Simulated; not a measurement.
Run this with the program through its Python package and show what comes out.

Script `c2h5alos_freq.py`:
```python
"""Harmonic frequencies of C2H5AlOS at its relaxed geometry."""

import itertools
import logging
import sys
import warnings

import dft as az
from ase.data import atomic_numbers, covalent_radii
import numpy as np

logging.basicConfig(stream=sys.stdout, format="[%(levelname)s] %(message)s")
logger = logging.getLogger("calc")
logger.setLevel(logging.INFO)

warnings.simplefilter("ignore", az.DeckWarning)

geometry_ang = [
    ("C", [-1.5371, 0.3516, 0.581]),
    ("Al", [0.1312, -0.5779, 0.8095]),
    ("C", [1.609, -0.2035, -0.4104]),
    ("O", [2.7705, -0.7904, -0.2603]),
    ("S", [1.4663, 1.0001, -1.7176]),
    ("H", [-2.3137, 0.072, 1.3326]),
    ("H", [-1.96, 0.1906, -0.4399]),
    ("H", [-1.3732, 1.5035, 0.6746]),
    ("H", [0.2924, -1.6383, 2.0182]),
    ("H", [0.9978, 0.0411, -2.5848]),
]
system = az.Crystal.molecule()
for symbol, xyz in geometry_ang:
    system = system.atom(symbol, xyz)

calculation = system.calculation()
calculation = calculation.basis(gaussian="cc-pVDZ")
calculation = calculation.functional("r2SCAN", dispersion="d3bj")
symbols = [site.symbol for site in system.cartesian_sites]
start = np.array([site.position_ang for site in system.cartesian_sites], dtype=float)
r = calculation.relax(force_tolerance=0.003, max_steps=100).run(threads=1, pin="off").report
end = np.array(r["positions_ang"])

# pairs closer than 1.2 times the sum of covalent radii, before or after
radius = [covalent_radii[atomic_numbers[s]] for s in symbols]
span = lambda where, i, j: np.linalg.norm(where[i] - where[j])
bonded = [(i, j) for i, j in itertools.combinations(range(len(symbols)), 2) if min(span(start, i, j), span(end, i, j)) < 1.2 * (radius[i] + radius[j])]
logger.info("pair        before    after (A)")
for i, j in bonded:
    print(f"{symbols[i]}{i}-{symbols[j]}{j}".ljust(10), f"{span(start, i, j):8.4f} {span(end, i, j):8.4f}")

# frequencies need a stationary point, so they are taken at the relaxed geometry
minimum = az.Crystal.molecule()
for symbol, place in zip(symbols, end):
    minimum = minimum.atom(symbol, place.tolist())
vibrating = (
    minimum.calculation()
    .basis(gaussian="cc-pVDZ")
    .functional("r2SCAN", dispersion="d3bj")
    .phonons(temperatures=(298.15, 498.15, 100))
)
vib = vibrating.run(threads=1, pin="off").report["vibrations"]
sums = vib["harmonic_sums"]
modes = [m["omega_inv_cm"] for m in sums["modes_at_gamma"] if m["rigid_motion"] == "no"]
print("frequencies (1/cm):", " ".join(f"{w:.0f}" for w in modes))
print("imaginary modes:", sum(w < 0 for w in modes), " zero-point energy:", round(sums["zero_point_energy_ev"], 4), "eV")
logger.info("T (K)   F_vib (eV)   S_vib (meV/K)   C_vib (meV/K)")
for row in zip(sums["temperatures_k"], sums["vibrational_free_energy_ev"], vib["entropy_ev_per_k"], vib["heat_capacity_ev_per_k"]):
    logger.info(f"{row[0]:6.1f} {row[1]:11.4f} {1000 * row[2]:13.4f} {1000 * row[3]:15.4f}")
```

```console
$ python c2h5alos_freq.py
[INFO] pair        before    after (A)
C0-Al1       1.9234   1.9591
C0-H5        1.1163   1.1021
C0-H6        1.1167   1.1055
C0-H7        1.1673   1.1054
Al1-C2       1.9525   2.0322
Al1-H8       1.6160   1.5893
C2-O3        1.3100   1.2097
C2-S4        1.7826   1.8659
S4-H9        1.3752   1.3566
frequencies (1/cm): 22 89 104 221 228 320 367 401 457 569 637 656 707 750 924 1199 1417 1419 1733 1915 2681 3017 3102 3130
imaginary modes: 0  zero-point energy: 1.6158 eV
[INFO] T (K)   F_vib (eV)   S_vib (meV/K)   C_vib (meV/K)
[INFO]  298.1      1.4605        1.0199          0.9077
[INFO]  398.1      1.3439        1.3078          1.0830
[INFO]  498.1      1.2000        1.5656          1.2179
```

The frequencies are harmonic and unscaled, in a modest basis. The result belongs to the one conformer reached from this start, and soft torsions count as harmonic oscillators. A dispersion term here runs with damping parameters fitted for another variant or functional. The script silences the warnings on its input, which a real study should read. Run time: 7.3 min on 1 thread of Intel(R) Xeon(R) Platinum 8488C (Sapphire Rapids), on a shared host, peak memory 0.25 GiB.

(Lines on the test bed's own set-up are left out of the output.)
